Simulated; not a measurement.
# CdHg5Te6: a closer look at a trial structure, part 2 of 3

This session takes a relaxed cell of CdHg5Te6 and sets out to compute bands, density of states and charges and repeat the electronic structure at other levels of theory.

DFT PBE, scalar-relativistic, plane waves, PAW.

## 3. The same geometry with r2SCAN

Input file input.yaml:

```yaml
crystal:
  lattice:
    - [4.3341753048, 0.0, 0.0]
    - [0.0, 4.3341753048, 0.0]
    - [0.0, 0.0, 18.4648463346]
  atoms:
    - { symbol: Cd, position: [0.5, 0.5, 0.5] }
    - { symbol: Hg, position: [0.0, 0.0, 0.0] }
    - { symbol: Hg, position: [0.5, 0.5, 0.1662992083] }
    - { symbol: Hg, position: [0.0, 0.0, 0.334091503] }
    - { symbol: Hg, position: [0.0, 0.0, 0.665908497] }
    - { symbol: Hg, position: [0.5, 0.5, 0.8337007917] }
    - { symbol: Te, position: [0.0, 0.0, 0.169195167] }
    - { symbol: Te, position: [0.5, 0.5, 0.3375659257] }
    - { symbol: Te, position: [0.0, 0.0, 0.5] }
    - { symbol: Te, position: [0.5, 0.5, 0.6624340743] }
    - { symbol: Te, position: [0.0, 0.0, 0.830804833] }
    - { symbol: Te, position: [0.5, 0.5, 0.0] }
basis:
  ecutwfc: 500
kpoints:
  mp_grid: { grid: [10, 10, 2] }
  band_path:
    path:
      - [[0.0, 0.0, 0.0], [0.0, 0.5, 0.0], [0.5, 0.5, 0.0], [0.0, 0.0, 0.0], [0.0, 0.0, 0.5], [0.0, 0.5, 0.5], [0.5, 0.5, 0.5], [0.0, 0.0, 0.5]]
      - [[0.0, 0.5, 0.0], [0.0, 0.5, 0.5]]
      - [[0.5, 0.5, 0.0], [0.5, 0.5, 0.5]]
    npoints: 10
hamiltonian:
  xc: r2scan
scf:
  occupations: { method: gaussian, width: 0.1 }
  n_extra_bands: 30
output:
  forces: true
  stress: true
  eigenvalues: true
  populations: true
  dos: { projected: true, de: 0.02, nscf_kmesh: { grid: [12, 12, 3] } }
  bader: false
  write_density: true
  write_potential: true
  elf: true
  volumetric_format: npy
```

On the command line:

```
$ dft run input.yaml --threads 1 --pin off --max-ram 2560MiB --backend cpu --events-out ev --progress --plain --runs-dir out
```

What it wrote:

```text
Warning: RAYON_NUM_THREADS=1 ignored (pool sized by the plan → 1); use --threads N
scf.n_extra_bands = 30 over 108 filled bands (N_el = 216.0): the run solves 138 bands
Engine: dft, aarch64-unknown-linux-gnu
Pseudopotentials: kind: paw
Pseudopotential: Cd, paw, valence charge 20, recommended cutoff 500 eV (meta_gga), Cd.paw
Pseudopotential: Hg, paw, valence charge 20, recommended cutoff 500 eV (meta_gga), Hg.paw
Pseudopotential: Te, paw, valence charge 16, recommended cutoff 500 eV (meta_gga), Te.paw
Functional definition: r2SCAN
  parameter k0 = 0.174
  parameter k1 = 0.065
  parameter a1 = 4.9479
  exchange = r2scan_x(k0 = k0, k1 = k1, a1 = a1)
  correlation = r2scan_c
Crystal: 12 atoms, lattice volume = 346.864 Å³
Basis set: ecut = 500 eV, 8779 PW (Γ), exchange–correlation on 128×128×540 points (64 copies of the dense FFT grid, shifted against one another)
Bands: 138, of which v1, the nominal top of the filled ones, is band 108 counted from 1 (107 counted from 0)
Symmetry: 16 space group operations
Space group: P4/mmm (ITA 123), of the structure as read, at distance tolerance 7.0e-5 Å
k-points: 42 of 200
Non-local potential: Cd, projectors of the file, l = 0: 3, l = 1: 2, l = 2: 2, l = 3: 1
Non-local potential: Hg, projectors of the file, l = 0: 3, l = 1: 2, l = 2: 2, l = 3: 1
Non-local potential: Te, projectors of the file, l = 0: 2, l = 1: 2, l = 2: 2, l = 3: 2
PAW form: soft (Blöchl's): semilocal exchange-correlation on the pseudo side does not see the compensation charge
PAW frozen core: Cd, regenerated for the run's functional (the file was generated under x = pbe(κ = 0.804, μ = 0.2195149727645171), c = pbe(β = 0.06672455060314922))
PAW frozen core: Hg, regenerated for the run's functional (the file was generated under x = pbe(κ = 0.804, μ = 0.2195149727645171), c = pbe(β = 0.06672455060314922))
PAW frozen core: Te, regenerated for the run's functional (the file was generated under x = pbe(κ = 0.804, μ = 0.2195149727645171), c = pbe(β = 0.06672455060314922))
PAW one-centre angular grid: Cd, 590 points (default); XC on 160 Gauss nodes
PAW one-centre angular grid: Hg, 590 points (default); XC on 160 Gauss nodes
PAW one-centre angular grid: Te, 590 points (default); XC on 160 Gauss nodes
Initial density: superposition of atomic densities (neutral atoms: chi_scale 0, normalization atom), corrected by the library's trained network
Initial wavefunctions: pseudopotential atomic-orbital guess
Functional: x = r2scan, c = r2scan; τ floored in thin density (d = 2e-4 eV/Å³)
SCF iter   1: F=—  HF=-119377.520201 eV  |F-HF|=—  |Δ(HF+E_count)|=         —  Δρ=6.04e-3  dr2=9.24e-2  dr2_τ=6.60e-2  ethr=1.77e-3  ⟨swp⟩=5.9  Hψ=21334  notcnv=0  defer=488
preconditioner: auto → LDOS  [metal: Δε(μ)=0.016 eV  Ē_g=12.020 eV  σ=0.100 eV  W_gap=0.09  n_scr=102 (ndim 8)  ℏωp=20.7 eV  f_vac=0.031  D(μ)=6.34/eV (n_scr^D=38)  β→1.0]
SCF iter   2: F=—  HF=-119377.553210 eV  |F-HF|=—  |Δ(HF+E_count)|=   3.30e-2  Δρ=2.68e-3  dr2=2.03e-2  dr2_τ=4.80e-3  ethr=4.28e-5  ⟨swp⟩=2.0  Hψ=11293  notcnv=0  defer=970
SCF iter   3: F=—  HF=-119377.547178 eV  |F-HF|=—  |Δ(HF+E_count)|=   6.03e-3  Δρ=5.31e-4  dr2=8.07e-4  dr2_τ=1.21e-4  ethr=9.42e-6  ⟨swp⟩=2.0  Hψ=9112  notcnv=0  defer=970
SCF iter   4: F=—  HF=-119377.547110 eV  |F-HF|=—  |Δ(HF+E_count)|=   6.87e-5  Δρ=1.03e-4  dr2=3.84e-5  dr2_τ=4.97e-6  ethr=3.74e-7  ⟨swp⟩=2.0  Hψ=9169  notcnv=0  defer=970
SCF iter   5: F=—  HF=-119377.547394 eV  |F-HF|=—  |Δ(HF+E_count)|=   2.85e-4  Δρ=3.43e-5  dr2=5.68e-6  dr2_τ=5.61e-7  ethr=1.78e-8  ⟨swp⟩=2.9  Hψ=9214  notcnv=0  defer=970
SCF iter   6: F=—  HF=-119377.547394 eV  |F-HF|=—  |Δ(HF+E_count)|=   5.66e-7  Δρ=8.71e-6  dr2=9.64e-7  dr2_τ=3.16e-8  ethr=2.63e-9  ⟨swp⟩=2.0  Hψ=9124  notcnv=0  defer=970
SCF iter   7: F=—  HF=-119377.547394 eV  |F-HF|=—  |Δ(HF+E_count)|=   2.85e-8  Δρ=3.17e-6  dr2=1.34e-7  dr2_τ=3.35e-9  ethr=4.46e-10  ⟨swp⟩=2.0  Hψ=7098  notcnv=0  defer=970
SCF iter   8: F=-119377.547394 eV  HF=-119377.547394 eV  |F-HF|=5.33e-9  |Δ(HF+E_count)|=   1.05e-8  Δρ=7.47e-7  dr2=6.57e-9  dr2_τ=1.66e-10  ethr=4.63e-11  ⟨swp⟩=16.8  Hψ=46596  notcnv=0
SCF 1 converged in 8 iterations: F = -119377.547394 eV  dr2 = 6.57e-9
NSCF: frozen V_eff on 93 k-points
NSCF: frozen V_eff on 56 k-points
SCF converged after 8 iterations
Free energy (F): -119377.547394 eV
Harris-Foulkes:  -119377.547394 eV  (|F-HF|=5.33e-9)
Internal energy: -119377.515667 eV  (E = F + TS)
E sigma→0 (E₀):  -119377.531530 eV
Entropy (-TS):   -0.031727 eV (-2.644 meV/atom)
Fermi energy:    10.404360 eV
--- Per-component energies (eV) ---
  E_band       = -4362.505104
  E_kinetic    = 4598.838942
  E_local      = -24861.324163  (includes V_loc(G=0)·N_el)
  E_nonlocal   = -1454.844894
  E_hartree    = 12384.085468
  E_xc         = -1895.940456
  E_vxc        = -2358.176547  (∫ρ·V_xc dr)
  E_paw        = -82082.808274  (= ΣΔE_a)
  E_vpaw       = -5212.878173  (= ΣTr[D̂ρ^β])
  E_aug_tail   = 0.001590  (compensation charges beyond the density's cutoff)
  E_vtau       = 157.705194  (kinetic-family band-sum trace: ∫τ·v_τ [+ j·A + Jᵃ·Aᵃ] dr)
  E_ewald      = -26065.923604
  E_core_change = 0.399724  (= ΣΔE_core)
  E_smearing   = -0.031727  (= −TS)
  E_closure    = -0.000000  (closes the sum)
  Σ components = -119377.547394   (vs F -119377.547394, Δ=0.00e0)
--- Forces (eV/Å), atoms counted from 1 ---
  atom   1  Cd     0.00000000    -0.00000000     0.00000000
  atom   2  Hg     0.00000000    -0.00000000     0.00000000
  atom   3  Hg     0.00000000     0.00000000    -0.03228701
  atom   4  Hg     0.00000000     0.00000000    -0.01723610
  atom   5  Hg     0.00000000     0.00000000     0.01723610
  atom   6  Hg     0.00000000     0.00000000     0.03228701
  atom   7  Te     0.00000000     0.00000000     0.02042229
  atom   8  Te    -0.00000000     0.00000000     0.03297213
  atom   9  Te    -0.00000000     0.00000000     0.00000000
  atom  10  Te    -0.00000000     0.00000000    -0.03297213
  atom  11  Te     0.00000000     0.00000000    -0.02042229
  atom  12  Te     0.00000000     0.00000000     0.00000000
  max |Σ_I F_I| component: 3.47e-18 eV/Å
--- Stress (GPa, compression-positive) ---
       -1.207644       0.000000       0.000000
        0.000000      -1.207644       0.000000
        0.000000       0.000000      -0.976308
  P = ⅓ Tr σ = -1.1305 GPa (-11.305 kbar)
--- Band table (eV; the first three rows and the last of 42) ---
  k-point 0: bands = ["-106.6007", "-106.6007", "-106.5485", "-106.5197", "-106.5197", "-94.8207", "-54.9768", "-54.9768", "-54.9711", "-54.4400", "-54.4400", "-54.4372", "-54.4372", "-54.4372", "-54.4372", "-54.3897", "-54.3897", "-54.3827", "-54.3653", "-54.3653", "-54.3653", "-54.3653", "-54.3534", "-54.3534", "-27.0064", "-27.0037", "-26.9993", "-26.9993", "-26.9965", "-26.9965", "-26.9963", "-26.9962", "-26.9947", "-26.9935", "-26.9935", "-26.9928", "-26.9928", "-26.9923", "-26.9923", "-26.9315", "-26.9315", "-26.9285", "-26.9285", "-26.8885", "-26.8885", "-26.8885", "-26.8885", "-26.8822", "-26.8820", "-26.7479", "-26.7195", "-26.7195", "-26.6625", "-26.6549", "-1.8276", "-1.5531", "-1.5162", "-1.0423", "-1.0022", "-0.8205", "1.7479", "1.7626", "1.8231", "1.8231", "1.8733", "3.3002", "3.4242", "3.4444", "3.4518", "3.4806", "3.4826", "3.5009", "3.5037", "3.5244", "3.5301", "3.5312", "3.5595", "3.5728", "3.5881", "3.5881", "3.5886", "3.5886", "3.5931", "3.6412", "3.6412", "3.7168", "3.7168", "3.7845", "3.7845", "4.2685", "6.1926", "6.8736", "6.8867", "7.6828", "7.8051", "8.0656", "8.1765", "8.1765", "8.5609", "8.5609", "8.5631", "8.5631", "9.2897", "9.2897", "9.3521", "9.3521", "9.6405", "9.7160", "9.7160", "9.7203", "9.7849", "10.2924", "12.3939", "12.7273", "15.4094", "15.5686", "15.6194", "15.9010", "16.0426", "16.9313", "17.0303", "17.9512", "17.9512", "17.9733", "17.9733", "18.2929", "18.4007", "18.4544", "18.4544", "18.4770", "18.5968", "18.7079", "18.7079", "18.9610", "18.9610", "19.0027", "19.0027", "19.2084"]
  k-point 1: bands = ["-106.6007", "-106.6007", "-106.5485", "-106.5197", "-106.5197", "-94.8207", "-54.9768", "-54.9768", "-54.9711", "-54.4400", "-54.4400", "-54.4372", "-54.4372", "-54.4372", "-54.4372", "-54.3897", "-54.3897", "-54.3827", "-54.3653", "-54.3653", "-54.3653", "-54.3653", "-54.3534", "-54.3534", "-27.0064", "-27.0037", "-26.9993", "-26.9993", "-26.9965", "-26.9965", "-26.9963", "-26.9962", "-26.9947", "-26.9935", "-26.9935", "-26.9928", "-26.9928", "-26.9923", "-26.9923", "-26.9315", "-26.9315", "-26.9285", "-26.9285", "-26.8885", "-26.8885", "-26.8885", "-26.8885", "-26.8822", "-26.8820", "-26.7479", "-26.7195", "-26.7195", "-26.6625", "-26.6549", "-1.7682", "-1.7278", "-1.2814", "-1.2355", "-0.9202", "-0.8294", "1.7479", "1.7626", "1.8231", "1.8231", "1.8723", "3.2374", "3.3931", "3.4442", "3.4522", "3.4804", "3.4905", "3.5006", "3.5040", "3.5300", "3.5313", "3.5595", "3.5728", "3.5810", "3.5810", "3.5931", "3.5999", "3.5999", "3.6342", "3.6342", "3.7214", "3.7214", "3.7827", "3.7827", "3.8162", "4.0028", "6.4222", "6.5917", "7.1799", "7.2900", "8.2561", "8.2718", "8.2718", "8.2891", "8.2891", "8.5127", "8.5231", "8.9240", "8.9240", "8.9624", "8.9624", "8.9969", "9.5482", "9.5482", "9.6627", "9.6627", "11.1061", "11.2522", "11.5197", "12.0575", "15.4152", "15.8084", "16.3175", "16.4174", "16.4343", "16.4453", "17.1547", "17.1826", "17.7595", "17.7665", "17.9775", "17.9775", "18.1020", "18.1020", "18.3108", "18.3108", "18.3247", "18.3247", "19.3661", "19.3661", "19.6630", "19.6630", "19.6823", "19.6823"]
  k-point 2: bands = ["-106.6007", "-106.6007", "-106.5485", "-106.5197", "-106.5197", "-94.8207", "-54.9768", "-54.9768", "-54.9711", "-54.4400", "-54.4400", "-54.4373", "-54.4373", "-54.4372", "-54.4372", "-54.3897", "-54.3897", "-54.3827", "-54.3653", "-54.3653", "-54.3653", "-54.3653", "-54.3534", "-54.3534", "-27.0063", "-27.0036", "-26.9993", "-26.9993", "-26.9964", "-26.9964", "-26.9963", "-26.9962", "-26.9946", "-26.9935", "-26.9935", "-26.9928", "-26.9928", "-26.9924", "-26.9923", "-26.9315", "-26.9315", "-26.9284", "-26.9284", "-26.8885", "-26.8885", "-26.8885", "-26.8885", "-26.8822", "-26.8820", "-26.7479", "-26.7196", "-26.7195", "-26.6625", "-26.6548", "-1.7692", "-1.4972", "-1.4617", "-1.0000", "-0.9630", "-0.7920", "1.7473", "1.7521", "1.8166", "1.8233", "1.8662", "3.2968", "3.4097", "3.4503", "3.4560", "3.4596", "3.4645", "3.4649", "3.4824", "3.4837", "3.5090", "3.5187", "3.5323", "3.5446", "3.5542", "3.5842", "3.5913", "3.5953", "3.6030", "3.6504", "3.6583", "3.7152", "3.7263", "3.7654", "3.7836", "4.2362", "6.2694", "6.5109", "6.5352", "7.0256", "7.2036", "7.4598", "8.3143", "8.5709", "8.6411", "8.6830", "8.6906", "8.6992", "9.2141", "9.4156", "9.4671", "9.6461", "9.6514", "9.6792", "9.8213", "10.1236", "10.3629", "11.0591", "12.5085", "12.8954", "15.4221", "15.4600", "15.6106", "16.0383", "16.1563", "16.8142", "16.8671", "17.5335", "17.6145", "17.6732", "17.6818", "17.7727", "17.8576", "18.0667", "18.1264", "18.1708", "18.4946", "18.5092", "18.5115", "18.8815", "19.0558", "19.1467", "19.1902", "19.5772"]
  k-point 41: bands = ["-106.6007", "-106.6007", "-106.5485", "-106.5197", "-106.5197", "-94.8207", "-54.9769", "-54.9769", "-54.9711", "-54.4400", "-54.4400", "-54.4374", "-54.4374", "-54.4374", "-54.4374", "-54.3898", "-54.3898", "-54.3827", "-54.3654", "-54.3654", "-54.3654", "-54.3654", "-54.3534", "-54.3534", "-27.0070", "-27.0014", "-27.0000", "-27.0000", "-26.9955", "-26.9954", "-26.9942", "-26.9942", "-26.9940", "-26.9940", "-26.9939", "-26.9931", "-26.9931", "-26.9924", "-26.9924", "-26.9321", "-26.9321", "-26.9262", "-26.9262", "-26.8888", "-26.8888", "-26.8888", "-26.8888", "-26.8814", "-26.8812", "-26.7471", "-26.7198", "-26.7198", "-26.6631", "-26.6525", "-0.8104", "-0.8084", "-0.7983", "-0.7949", "-0.6730", "-0.6718", "1.7870", "1.7870", "1.7883", "1.8905", "2.3419", "3.2702", "3.4436", "3.4654", "3.4654", "3.5001", "3.5001", "3.5394", "3.5394", "3.5553", "3.5887", "3.6301", "3.6680", "3.6680", "3.7529", "3.7529", "3.7598", "3.7598", "3.7913", "3.8094", "3.8095", "4.2370", "4.2694", "4.3246", "4.3608", "4.3725", "6.1746", "6.3144", "6.3144", "6.3365", "6.3410", "6.3410", "6.8952", "6.9285", "6.9932", "7.1126", "7.1126", "7.1569", "7.1569", "7.5168", "7.9506", "7.9506", "8.0572", "8.0572", "9.3631", "9.4448", "9.5344", "10.0340", "12.2879", "12.5393", "15.5556", "15.5663", "15.7297", "15.7297", "15.8818", "15.8818", "17.5477", "17.5477", "17.6339", "17.6339", "18.7311", "18.7693", "18.9596", "18.9730", "20.0018", "20.0018", "20.1996", "20.1996", "20.3374", "20.3374", "20.3515", "20.3515", "21.5911", "21.5911"]
--- Löwdin populations: 12 sites ---
  site symbol       q [e]
     0     Cd     18.8657
     1     Hg     19.1519
     2     Hg     19.1466
     3     Hg     19.1213
     4     Hg     19.1213
     5     Hg     19.1466
     6     Te     16.6632
     7     Te     16.7111
     8     Te     16.8361
     9     Te     16.7111
    10     Te     16.6632
    11     Te     16.6655
  spilling = 0.005539 (of n_electrons = 216.000000)
```

Run time: 14 min. Hardware: 1 thread of Arm Neoverse V1, shared host; peak memory 2.1 GiB.

Per atom:

| atom | Löwdin electrons |
| --- | --- |
| Cd1 | 18.87 |
| Hg2 | 19.15 |
| Hg3 | 19.15 |
| Hg4 | 19.12 |
| Hg5 | 19.12 |
| Hg6 | 19.15 |
| Te7 | 16.66 |
| Te8 | 16.71 |
| Te9 | 16.84 |
| Te10 | 16.71 |
| Te11 | 16.66 |
| Te12 | 16.67 |

The Löwdin counts miss 1.20 of the 216 electrons, which the atomic orbitals do not span, so they are no charges.

From bands.tsv, the levels nearest the Fermi level at the path's corners, in eV from the Fermi level:

```
point  band 107  band 108  band 109  band 110  band 111  band 112  band 113  band 114
    Γ     -0.76     -0.69     -0.69     -0.68     -0.62     -0.11      1.99      2.32
    X      0.22      0.23      2.41      2.52      3.03      3.05      3.08      3.48
    M     -2.25     -2.22     -2.21     -2.03      0.64      0.67      0.90      1.39
    Γ     -0.76     -0.69     -0.69     -0.68     -0.62     -0.11      1.99      2.32
    Z     -0.86     -0.86     -0.74     -0.74      0.70      0.85      1.11      1.65
    R      0.27      0.28      2.53      2.57      2.57      2.86      3.13      3.15
    A     -2.35     -2.35     -1.04     -0.96     -0.87     -0.37      1.88      2.13
    Z     -0.86     -0.86     -0.74     -0.74      0.70      0.85      1.11      1.65
    X      0.22      0.23      2.41      2.52      3.03      3.05      3.08      3.48
    R      0.27      0.28      2.53      2.57      2.57      2.86      3.13      3.15
    M     -2.25     -2.22     -2.21     -2.03      0.64      0.67      0.90      1.39
    A     -2.35     -2.35     -1.04     -0.96     -0.87     -0.37      1.88      2.13
```

States per cell in windows of 1 eV, from dos.tsv and pdos.tsv (zero at the Fermi level):

```csv
from,to,total,Hg 6s,Hg 5d,Te 5p
-8,-7,14.80,0.22,13.27,1.23
-7,-6,35.20,0.11,33.77,0.81
-6,-5,2.49,0.97,0.39,1.02
-5,-4,7.12,2.37,0.60,3.34
-4,-3,3.74,0.59,0.15,2.46
-3,-2,6.20,0.31,0.20,5.25
-2,-1,8.46,0.28,0.31,7.34
-1,0,8.09,0.39,0.36,6.88
0,1,3.04,0.72,0.10,1.87
1,2,4.20,1.43,0.06,1.96
2,3,3.86,1.13,0.04,1.52
3,4,1.57,0.11,0.00,0.26
4,5,5.76,0.10,0.01,0.19
5,6,9.68,0.16,0.01,0.35
```

A further 130 or so states lie below the table's range.

Density in a lattice plane of the grid's cell (edges 4.33 and 18.46 Å, at 0.500 of the third edge), which holds Cd and Hg and Te.

Ten even steps from '0' (0.02 e/Å³) to '9' (25.42 e/Å³):
```
000000
000000
001510
000200
000000
000000
000500
000000
000000
001910
000000
000000
000500
000000
000000
000200
001510
000000
000000
000600
```
Columns run along the first of these edges and rows up along the second, over one cell in 6 and 20 even steps from the bottom left corner. Atoms in the plane (fractional): Cd at (0.50, 0.50), Hg at (0.50, 0.17), Hg at (0.50, 0.83), Te at (0.50, 0.34), Te at (0.50, 0.66), Te at (0.50, 0.00).

ELF in the same plane.

Values, 12 rows by 6 columns:
```
0.01 0.06 0.27 0.36 0.27 0.06
0.06 0.19 0.47 0.76 0.47 0.19
0.01 0.05 0.22 0.30 0.22 0.05
0.06 0.53 0.36 0.02 0.36 0.53
0.01 0.09 0.43 0.52 0.43 0.09
0.07 0.12 0.43 0.91 0.43 0.12
0.01 0.09 0.43 0.52 0.43 0.09
0.06 0.53 0.36 0.02 0.36 0.53
0.01 0.05 0.22 0.30 0.22 0.05
0.06 0.19 0.47 0.76 0.47 0.19
0.01 0.06 0.27 0.36 0.27 0.06
0.06 0.53 0.36 0.33 0.36 0.53
```
Columns run along the first of these edges and rows up along the second, over one cell in 6 and 12 even steps from the bottom left corner. Atoms in the plane (fractional): Cd at (0.50, 0.50), Hg at (0.50, 0.17), Hg at (0.50, 0.83), Te at (0.50, 0.34), Te at (0.50, 0.66), Te at (0.50, 0.00).

Both are smooth fields of the valence electrons: close to the nuclei they are not physical.

Outside the cores ELF peaks at 0.70 on the Te–Cd line, 1.3 Å from Te; 0.68 beside Te, off the lines to its neighbours, 1.3 Å from Te; 0.65 on the Te–Hg line, 1.3 Å from Te.

(Continued in part 3 of 3.)
